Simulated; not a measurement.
# Manganese, dhcp under RPBE: from relaxation to bulk modulus, part 3 of 3

Aim: take manganese in the dhcp structure, relax it, solve it on a dense k-mesh, then scale the cell to 7 volumes from 88 to 112 % of the relaxed one and try a fit of the equation of state. The start is ferromagnetic. The k-meshes are 14×14×4 for the relaxation; 19×19×5 for the dense run; 16×16×5 for the volumes.

DFT, RPBE, plane waves (420 eV) with PAW, scalar-relativistic. The steps go on from the part before.

### 7 Equation of state: 100 %

The input, input.yaml:

```yaml
crystal:
  lattice:
    - [2.5082139521, 0.0, 0.0]
    - [-1.254106976, 2.1721770007, 0.0]
    - [0.0, 0.0, 8.1484242722]
  atoms:
    - { symbol: Mn, position: [1.0, 1.0, 1.0], spin: 0.929 }
    - { symbol: Mn, position: [1.0, 1.0, 0.5], spin: 0.929 }
    - { symbol: Mn, position: [0.3333333333, 0.6666666667, 0.25], spin: -0.848 }
    - { symbol: Mn, position: [0.6666666667, 0.3333333333, 0.75], spin: -0.848 }
hamiltonian:
  xc: rpbe
  pseudopotentials:
    kind: paw
    paw:
      Mn: "pseudopotentials/Mn.paw"
basis:
  ecutwfc: 420
  fft_grid_basis: typed
kpoints:
  mp_grid: { grid: [16, 16, 5], shift: [0, 0, 0] }
magnetization:
  spin_polarized: true
scf:
  occupations: { method: fermi_dirac, width: 0.05 }
  lower_state_search: "off"
output:
  stress: true
```

Launch:

```bash
> dft run input.yaml --threads 2 --pin off --max-ram 5120MiB --backend cpu --events-out ev --progress --plain --runs-dir out
```

Output, shortened:

```text
Warning: RAYON_NUM_THREADS=2 ignored (pool sized by the plan → 2); use --threads N
[...]
Pseudopotentials: kind: paw
Pseudopotential: Mn, paw, valence charge 15, recommended cutoff 420 eV (normal), <dir>
Functional definition: RPBE
[...]
Crystal: 4 atoms, lattice volume = 44.395 Å³
Basis set: ecut = 420 eV, 873 PW (Γ)
Bands: 39, of which v1, the nominal top of the filled ones, is band 30 counted from 1 (29 counted from 0)
Symmetry: 24 space group operations
[...]
Per-site moments (μB) at R_I (Å): [(0.9254042698166053, 1.0309898344284585), (0.9254042698166056, 1.0309898344284585), (-0.86061846915277, 1.0309898344284585), (-0.86061846915277, 1.0309898344284585)]
Free energy (F): -15613.561049 eV
[...]
E sigma→0 (E₀):  -15613.542615 eV
Entropy (-TS):   -0.036869 eV (-9.217 meV/atom)
Fermi energy:    19.658517 eV
[...]
--- Stress (GPa, compression-positive) ---
        0.451617      -0.000000       0.000000
        0.000000       0.451617       0.000000
        0.000000       0.000000       0.337587
  P = ⅓ Tr σ = 0.4136 GPa (4.136 kbar)
```

Run time: 20 s. Hardware: 2 threads of Arm Neoverse V1, shared host; peak memory 0.47 GiB.

### 8 Equation of state: 104 %

Changes to input.yaml since step 7:

```diff
@@ -2,5 +2,5 @@
   lattice:
-    - [2.5082139521, 0.0, 0.0]
-    - [-1.254106976, 2.1721770007, 0.0]
-    - [0.0, 0.0, 8.1484242722]
+    - [2.5412205524, 0.0, 0.0]
+    - [-1.2706102762, 2.200761555, 0.0]
+    - [0.0, 0.0, 8.2556526777]
   atoms:
```

Launch:

```bash
> dft run input.yaml --threads 2 --pin off --max-ram 5120MiB --backend cpu --events-out ev --progress --plain --runs-dir out
```

Output, shortened:

```text
Warning: RAYON_NUM_THREADS=2 ignored (pool sized by the plan → 2); use --threads N
[...]
[... 3 set-up lines as earlier in the session ...]
[...]
Crystal: 4 atoms, lattice volume = 46.171 Å³
Basis set: ecut = 420 eV, 909 PW (Γ)
Bands: 39, of which v1, the nominal top of the filled ones, is band 30 counted from 1 (29 counted from 0)
[... 1 set-up line as earlier in the session ...]
[...]
Per-site moments (μB) at R_I (Å): [(1.1861011163514246, 1.0445570459954001), (1.1861011163514246, 1.0445570459954003), (-1.133267482821513, 1.0445570459954003), (-1.1332674828215135, 1.0445570459954001)]
Free energy (F): -15613.528415 eV
[...]
E sigma→0 (E₀):  -15613.509495 eV
Entropy (-TS):   -0.037840 eV (-9.460 meV/atom)
Fermi energy:    18.804696 eV
[...]
--- Stress (GPa, compression-positive) ---
       -6.418714       0.000000      -0.000000
        0.000000      -6.418714       0.000000
       -0.000000       0.000000      -5.154665
  P = ⅓ Tr σ = -5.9974 GPa (-59.974 kbar)
```

It took 21 s on 2 threads of Arm Neoverse V1, shared host; peak memory 0.47 GiB.

### 9 Equation of state: 108 %

Changes to input.yaml since step 8:

```diff
@@ -2,5 +2,5 @@
   lattice:
-    - [2.5412205524, 0.0, 0.0]
-    - [-1.2706102762, 2.200761555, 0.0]
-    - [0.0, 0.0, 8.2556526777]
+    - [2.5733913164, 0.0, 0.0]
+    - [-1.2866956582, 2.2286222539, 0.0]
+    - [0.0, 0.0, 8.3601657053]
   atoms:
```

Launch:

```bash
> dft run input.yaml --threads 2 --pin off --max-ram 5120MiB --backend cpu --events-out ev --progress --plain --runs-dir out
```

Output, shortened:

```text
Warning: RAYON_NUM_THREADS=2 ignored (pool sized by the plan → 2); use --threads N
[...]
[... 3 set-up lines as earlier in the session ...]
[...]
Crystal: 4 atoms, lattice volume = 47.947 Å³
Basis set: ecut = 420 eV, 957 PW (Γ)
Bands: 39, of which v1, the nominal top of the filled ones, is band 30 counted from 1 (29 counted from 0)
[... 1 set-up line as earlier in the session ...]
[...]
Per-site moments (μB) at R_I (Å): [(1.480798921364256, 1.057780690894551), (1.480798921364257, 1.0577806908945513), (-1.384123087467573, 1.0577806908945513), (-1.384123087467572, 1.057780690894551)]
Free energy (F): -15613.436122 eV
[...]
E sigma→0 (E₀):  -15613.413705 eV
Entropy (-TS):   -0.044834 eV (-11.209 meV/atom)
Fermi energy:    18.023076 eV
[...]
--- Stress (GPa, compression-positive) ---
      -10.820917       0.000000       0.000000
       -0.000000     -10.820917       0.000000
        0.000000       0.000000      -8.942270
  P = ⅓ Tr σ = -10.1947 GPa (-101.947 kbar)
```

Run time: 19 s. Hardware: 2 threads of Arm Neoverse V1, shared host; peak memory 0.48 GiB.

### 10 Equation of state: 112 %

Changes to input.yaml since step 9:

```diff
@@ -2,5 +2,5 @@
   lattice:
-    - [2.5733913164, 0.0, 0.0]
-    - [-1.2866956582, 2.2286222539, 0.0]
-    - [0.0, 0.0, 8.3601657053]
+    - [2.6047772305, 0.0, 0.0]
+    - [-1.3023886152, 2.2558032528, 0.0]
+    - [0.0, 0.0, 8.4621289946]
   atoms:
@@ -28 +28,5 @@
   stress: true
+  write_density: true
+  write_potential: true
+  elf: true
+  volumetric_format: npy
```

Launch:

```bash
> dft run input.yaml --threads 2 --pin off --max-ram 5120MiB --backend cpu --events-out ev --progress --plain --runs-dir out
```

Output, shortened:

```text
Warning: RAYON_NUM_THREADS=2 ignored (pool sized by the plan → 2); use --threads N
[...]
[... 3 set-up lines as earlier in the session ...]
[...]
Crystal: 4 atoms, lattice volume = 49.722 Å³
Basis set: ecut = 420 eV, 1007 PW (Γ)
Bands: 39, of which v1, the nominal top of the filled ones, is band 30 counted from 1 (29 counted from 0)
[... 1 set-up line as earlier in the session ...]
[...]
Free energy (F): -15613.311645 eV
[...]
E sigma→0 (E₀):  -15613.286673 eV
Entropy (-TS):   -0.049945 eV (-12.486 meV/atom)
Fermi energy:    17.324147 eV
[...]
--- Stress (GPa, compression-positive) ---
      -12.692955       0.000000       0.000000
        0.000000     -12.692955      -0.000000
        0.000000      -0.000000     -10.945522
  P = ⅓ Tr σ = -12.1105 GPa (-121.105 kbar)
--- Band table (eV; the first three rows and the last of 180) ---
[...]
```

Run time: 26 s. Hardware: 2 threads of Arm Neoverse V1, shared host; peak memory 0.49 GiB.

### 11 The equation of state

The cell was scaled evenly, with its shape and the fractional positions fixed.

| V (Å³/atom) | E − lowest (meV/atom) | P from the stress (GPa) | largest moment (μB) |
| --- | --- | --- | --- |
| 9.767 | 131.9 | 37.96 | 0.00 |
| 10.211 | 51.6 | 20.80 | 0.00 |
| 10.655 | 12.6 | 8.83 | 0.58 |
| 11.099 | 0.0 | 0.41 | 0.93 |
| 11.543 | 8.3 | -6.00 | 1.19 |
| 11.987 | 32.2 | -10.19 | 1.48 |
| 12.431 | 64.0 | -12.11 | 1.80 |

No single fit is made: the magnetic state changes along the curve.

### 12 What came out

This closing draws on all 3 parts.

| quantity | value |
| --- | --- |
| space group (spins left aside) | P6_3/mmc (No. 194) |
| conventional cell | a = 2.508 Å, c = 8.148 Å (c/a = 3.249) |
| volume | 11.099 Å³/atom |
| shortest distance | 2.499 Å |
| gap on the mesh | none (levels filled in part) |
| magnetic state | ferrimagnetic, up to 0.93 μB per atom |
| relative to alpha-Mn (A12), ferrimagnetic | +86 meV/atom |

In words: The relaxation shrank the cell by 5.5 % in volume. It lies 86 meV/atom above the element's reference form at the same level (alpha-Mn (A12), ferrimagnetic, from a run of its own). The final state is ferrimagnetic (largest moment 0.93 μB). That is not the order it started in. No gap shows: it is a metal or semimetal at this level. The symmetry was held, so the structure may be unstable against distortions that break it.
